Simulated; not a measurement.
Write a Python script for the program through its Python package that makes an atomisation energy of CH4BN, SMILES B1CN1. Level of theory (for the species named): r2scan0, 6-31G* basis, multiplicity 1.

| atom | x (Å) | y (Å) | z (Å) |
| --- | --- | --- | --- |
| B | -0.7193 | -0.4762 | -0.4113 |
| C | 0.1808 | 0.6228 | 0.2142 |
| N | 0.4495 | -0.7397 | 0.4646 |
| H | -1.7965 | -0.6924 | -0.7500 |
| H | 0.9022 | 1.1072 | -0.4997 |
| H | -0.2202 | 1.1622 | 1.1058 |
| H | 1.2648 | -1.0519 | -0.1692 |

The script, `tae.py`:
```python
'''Atomisation energy of CH4BN at the given geometry.'''

from collections import Counter

import dft as az


def single_point(molecule, charge=0, unpaired=0):
    calc = molecule.calculation().basis(gaussian='6-31G*').functional('r2scan0')
    if charge:
        calc = calc.charge(charge)
    if unpaired:
        calc = calc.spin('collinear', total=unpaired)
    report = calc.run(threads=1, backend='cpu').report
    if report['published_state_doubts']:
        print('  doubts:', report['published_state_doubts'])
    return report['free_energy_ev']

ch4bn = (
    az.Crystal.molecule()
    .atom('B', (-0.7193, -0.4762, -0.4113))
    .atom('C', (0.1808, 0.6228, 0.2142))
    .atom('N', (0.4495, -0.7397, 0.4646))
    .atom('H', (-1.7965, -0.6924, -0.75))
    .atom('H', (0.9022, 1.1072, -0.4997))
    .atom('H', (-0.2202, 1.1622, 1.1058))
    .atom('H', (1.2648, -1.0519, -0.1692))
)

# unpaired electrons of the ground-state atoms
unpaired = {'B': 1, 'C': 2, 'N': 3, 'H': 1}
counts = Counter(site.symbol for site in ch4bn.cartesian_sites)
atom_energy = {s: single_point(az.Crystal.molecule().atom(s, (0, 0, 0)), 0, unpaired[s]) for s in counts}
whole = single_point(ch4bn, 0, 0)
for s, e in atom_energy.items():
    print(f'{s:2s} x{counts[s]}  {e:14.5f} eV')
print(f'CH4BN: {whole:.5f} eV')
split = sum(counts[s] * e for s, e in atom_energy.items()) - whole
print(f'atomisation energy (no zero-point term): {96.485332 * split:.1f} kJ/mol, {split / sum(counts.values()):.3f} eV an atom')
```

```console
$ python tae.py
B  x1      -670.20349 eV
C  x1     -1029.18038 eV
N  x1     -1484.73425 eV
H  x4       -13.55743 eV
CH4BN: -3263.84963 eV
atomisation energy (no zero-point term): 2460.5 kJ/mol, 3.643 eV an atom
```

2460.5 kJ/mol from the electronic energies, without the zero-point term.

Reading the output:
- Total energies depend on the basis set; only differences at equal settings carry meaning.
- The geometry is a force-field or estimated start, not a minimum of this method, and the basis set is short of its limit. All parts are taken at fixed geometry, without zero-point energy.
- Wall time of the script: 4.2 s on 1 thread of Intel(R) Xeon(R) Platinum 8259CL CPU @ 2.50GHz (Skylake/Cascade Lake), with other jobs on the host, peak memory 0.17 GiB.
